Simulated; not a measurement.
# C2H8N2Si: molecular dynamics, part 3 of 3

Aim: follow the molecule's vibrations and see whether its bonds hold. The start is relaxed first. Runs: 166 steps of 0.5 fs under a Nosé-Hoover thermostat, set from 200 K to 10 K by a schedule; 166 steps of 0.5 fs under a Langevin thermostat, set from 1000 K to 10 K by a schedule; 166 steps of 0.5 fs under a Nosé-Hoover thermostat at 100 K. SMILES of the start: NCN=C[SiH3].

RKS revPBE-D4/STO-3G.

### 14 The trajectory

The trajectory, every 9 steps (energies from step 0):

```tsv
time (fs)	T (K)	potential energy change (meV/atom)	conserved energy change (meV/atom)
0.0	100	0.0	0.00
4.5	259	-17.6	-0.11
9.0	276	-23.3	-0.10
13.5	143	-14.6	-0.06
18.0	132	-18.2	-0.07
22.5	137	-24.7	-0.09
27.0	86	-23.9	-0.08
31.5	95	-29.3	-0.12
36.0	47	-27.2	-0.12
40.5	66	-31.2	-0.14
45.0	54	-32.1	-0.14
49.5	48	-32.8	-0.15
54.0	58	-35.1	-0.16
58.5	44	-34.4	-0.15
63.0	62	-37.0	-0.15
67.5	72	-38.6	-0.15
72.0	76	-39.4	-0.15
76.5	104	-42.7	-0.15
81.0	119	-44.6	-0.15
83.0	122	-45.2	-0.15
```

time (fs), T (K) and a bar:
```
      0.0        100 ########
      3.5        205 #####################
      7.0        278 ##############################
     11.0        195 ####################
     14.5        141 #############
     18.0        132 ############
     21.5        145 #############
     25.5         98 #######
     29.0        105 ########
     32.5         86 ######
     36.0         47 #
     39.5         59 ##
     43.5         64 ###
     47.0         41 
     50.5         51 #
     54.0         58 ##
     57.5         42 
     61.5         53 ##
     65.0         70 ####
     68.5         72 ####
     72.0         76 #####
     76.0        101 ########
     79.5        120 ##########
     83.0        122 ##########
```

### 15 Frames from the trajectory

Extended XYZ, with forces in eV/Å:

```xyz
13
time_fs=10.5 T=220 dE=-0.2518
N    -0.824   -2.087    0.853    0.071   -0.179   -0.434
C    -0.025   -0.829    1.368   -0.262   -2.189   -0.330
N    -0.369    0.252    0.385    0.356    0.822   -0.739
C     0.683    0.718   -0.301   -0.291   -0.127    0.569
Si    0.482    2.028   -1.638    0.360   -0.152   -0.376
H    -1.512   -1.621    0.185    0.028    0.384   -0.807
H    -1.575   -2.362    1.562    0.261    0.222    1.095
H     1.026   -1.221    1.438    0.173    0.679   -0.203
H    -0.344   -0.536    2.368   -0.424    0.461    1.051
H     1.719    0.386   -0.043    0.105   -0.124   -0.128
H    -0.411    1.541   -2.698    0.096    0.183    0.248
H     1.821    2.255   -2.210   -0.396    0.011    0.130
H    -0.011    3.266   -1.047   -0.076    0.009   -0.076
13
time_fs=21.0 T=149 dE=-0.3106
N    -0.826   -2.123    0.861    1.701    0.766    0.642
C    -0.032   -0.849    1.379    0.297   -0.374   -2.428
N    -0.394    0.300    0.352   -0.255   -0.724    0.877
C     0.677    0.728   -0.300    0.153   -0.147    0.131
Si    0.494    2.017   -1.628   -0.626    0.802   -0.734
H    -1.474   -1.666    0.151   -0.538    0.225   -0.155
H    -1.472   -2.334    1.674   -0.715   -0.017    0.342
H     1.068   -1.070    1.287   -0.227   -0.101    0.298
H    -0.244   -0.496    2.398   -0.513   -0.026    0.684
H     1.709    0.362   -0.076    0.059   -0.126    0.028
H    -0.472    1.649   -2.688    0.374   -0.071    0.424
H     1.794    2.253   -2.214    0.246   -0.033   -0.167
H     0.033    3.289   -1.067    0.043   -0.176    0.058
13
time_fs=31.0 T=100 dE=-0.3828
N    -0.801   -2.118    0.894   -0.011   -0.372   -0.440
C    -0.042   -0.866    1.317    0.529    0.632    0.107
N    -0.414    0.300    0.366    0.609   -0.150   -0.108
C     0.678    0.724   -0.287   -0.489   -0.128   -0.086
Si    0.501    2.029   -1.633   -0.583    0.069    0.269
H    -1.491   -1.694    0.195   -0.051    0.015   -0.599
H    -1.485   -2.217    1.699   -0.350   -0.392    0.557
H     1.073   -1.027    1.343   -0.255   -0.261   -0.083
H    -0.372   -0.599    2.334    0.031    0.442    0.594
H     1.690    0.281   -0.099   -0.020    0.022    0.041
H    -0.480    1.596   -2.630    0.110    0.049    0.111
H     1.781    2.215   -2.259    0.437    0.105   -0.239
H     0.054    3.279   -1.021    0.043   -0.031   -0.125
13
time_fs=41.5 T=67 dE=-0.4152
N    -0.806   -2.129    0.906    0.687   -0.115   -0.206
C    -0.043   -0.843    1.313   -0.102   -0.900    0.339
N    -0.404    0.290    0.373   -0.186    0.159   -0.334
C     0.662    0.716   -0.290    0.370    0.191   -0.389
Si    0.504    2.040   -1.635   -0.052   -0.170    0.343
H    -1.434   -1.803    0.110   -0.198    0.253   -0.304
H    -1.522   -2.277    1.671   -0.502    0.083    0.515
H     1.044   -1.130    1.331    0.034    0.358   -0.077
H    -0.335   -0.504    2.328   -0.074   -0.065    0.423
H     1.666    0.256   -0.099    0.099    0.096   -0.066
H    -0.478    1.568   -2.588   -0.177    0.055   -0.200
H     1.781    2.212   -2.306    0.116    0.016   -0.004
H     0.077    3.303   -1.048   -0.015    0.038   -0.040
13
time_fs=52.0 T=55 dE=-0.4445
N    -0.812   -2.147    0.914    0.801    0.408    0.266
C    -0.050   -0.860    1.350    0.407    0.030   -0.898
N    -0.403    0.291    0.360   -0.047    0.004    0.065
C     0.669    0.719   -0.312   -0.138   -0.154    0.292
Si    0.503    2.043   -1.633    0.246    0.244   -0.292
H    -1.357   -1.785    0.068   -0.146    0.079   -0.290
H    -1.593   -2.196    1.632   -0.540   -0.038    0.317
H     1.052   -1.038    1.289    0.066   -0.330    0.194
H    -0.294   -0.537    2.385   -0.242   -0.028    0.153
H     1.697    0.307   -0.132   -0.042   -0.067    0.096
H    -0.492    1.637   -2.601   -0.160   -0.098   -0.206
H     1.796    2.212   -2.305   -0.217   -0.068    0.140
H     0.092    3.331   -1.093    0.012    0.018    0.164
13
time_fs=62.0 T=56 dE=-0.4706
N    -0.811   -2.142    0.935    0.139    0.088   -0.292
C    -0.035   -0.870    1.346   -0.261   -0.154   -0.147
N    -0.403    0.289    0.356    0.266   -0.474    0.429
C     0.669    0.714   -0.314   -0.083    0.024    0.067
Si    0.498    2.050   -1.639    0.379   -0.021   -0.130
H    -1.259   -1.796    0.025    0.026   -0.171   -0.515
H    -1.687   -2.098    1.541   -0.289    0.045    0.397
H     1.054   -1.131    1.371    0.053    0.249   -0.148
H    -0.366   -0.608    2.373    0.105    0.398    0.234
H     1.694    0.310   -0.102   -0.020    0.010   -0.043
H    -0.497    1.680   -2.638   -0.014   -0.022    0.043
H     1.810    2.188   -2.285   -0.293    0.025    0.099
H     0.123    3.322   -1.032   -0.009    0.004    0.009
13
time_fs=72.5 T=80 dE=-0.5173
N    -0.826   -2.128    0.946    0.705   -0.202    0.933
C    -0.035   -0.874    1.340    0.139    0.171   -0.351
N    -0.390    0.263    0.371   -0.229    0.373   -0.470
C     0.660    0.710   -0.309    0.143    0.013   -0.143
Si    0.496    2.056   -1.643   -0.079   -0.228    0.297
H    -1.063   -1.988   -0.082   -0.104    0.247   -0.286
H    -1.758   -1.968    1.431   -0.508    0.048   -0.163
H     1.065   -1.084    1.343    0.040   -0.202   -0.054
H    -0.323   -0.501    2.348   -0.137   -0.344    0.281
H     1.691    0.311   -0.105   -0.016    0.020   -0.059
H    -0.517    1.701   -2.641    0.116    0.062    0.171
H     1.793    2.206   -2.291   -0.026    0.008   -0.025
H     0.145    3.306   -0.978   -0.043    0.034   -0.130
13
time_fs=83.0 T=122 dE=-0.5870
N    -0.837   -2.126    0.986   -0.232    0.049   -0.259
C    -0.029   -0.869    1.330    0.002   -0.738    0.212
N    -0.391    0.262    0.363   -0.166    0.557   -0.082
C     0.662    0.709   -0.318    0.157   -0.043   -0.064
Si    0.496    2.055   -1.635   -0.631    0.094    0.059
H    -0.812   -2.079   -0.084    0.204   -0.355   -0.381
H    -1.858   -1.803    1.103   -0.001    0.130    0.300
H     1.048   -1.153    1.269    0.184    0.043    0.085
H    -0.294   -0.622    2.384    0.058    0.433    0.012
H     1.698    0.311   -0.142   -0.059   -0.034    0.084
H    -0.549    1.721   -2.605    0.149   -0.048    0.106
H     1.757    2.225   -2.319    0.296   -0.048   -0.124
H     0.131    3.328   -1.019    0.041   -0.041    0.052
```

On run 3: Against a set 100 K the second half averages 71 K, going from 67 to 122 K over that half. The conserved energy strays from its start by at most 0.16 meV/atom, 1.4 % of the mean kinetic energy, which is good for a step of 0.5 fs. No bond forms or breaks.

### 16 Summary of results

The summary covers parts 1 to 3.

| quantity | value |
| --- | --- |
| relaxation of the start | 24 moves, 0.840 eV lower |
| run 1: length | 166 steps of 0.5 fs |
| run 1: temperature, first and last step | 200 and 157 K |
| run 1: temperature, second half | mean 111 K, from 59 to 157 K |
| run 1: potential energy, second half | +11 meV/atom from this run's first step |
| run 1: largest change of the conserved energy | 0.11 meV/atom |
| run 1: bonds formed or broken | 0 |
| run 2: length | 166 steps of 0.5 fs |
| run 2: temperature, first and last step | 923 and 203 K |
| run 2: temperature, second half | mean 460 K, from 182 to 660 K |
| run 2: potential energy, second half | +55 meV/atom from this run's first step |
| run 2: bonds formed or broken | 0 |
| run 3: length | 166 steps of 0.5 fs |
| run 3: temperature, first and last step | 100 and 122 K |
| run 3: temperature, second half | mean 71 K, from 41 to 122 K |
| run 3: potential energy, second half | -37 meV/atom from this run's first step |
| run 3: largest change of the conserved energy | 0.16 meV/atom |
| run 3: bonds formed or broken | 0 |

In words: Mean temperatures of the second halves: 111 K, 460 K, 71 K. No bond formed or broke in any run. A run of 83 fs with 13 atoms shows the motion but fixes no equilibrium value. The nuclei move classically, without zero-point motion, which matters most for hydrogen. The basis is very small, so the numbers are rough.

Wall time of the runs with 13 atoms in the input: revPBE-D4/STO-3G relaxation, 75 s; revPBE-D4/STO-3G dynamics (3 runs), 6.3 to 6.6 min each. They ran on one thread of Arm Neoverse V1. Launch command: `dft run input.yaml --threads 1 --pin off --max-ram 2048MiB --backend cpu --events-out ev --progress --plain --runs-dir out`. This isn't a like-for-like benchmark. The hosts were shared with other jobs. The program was a development build.
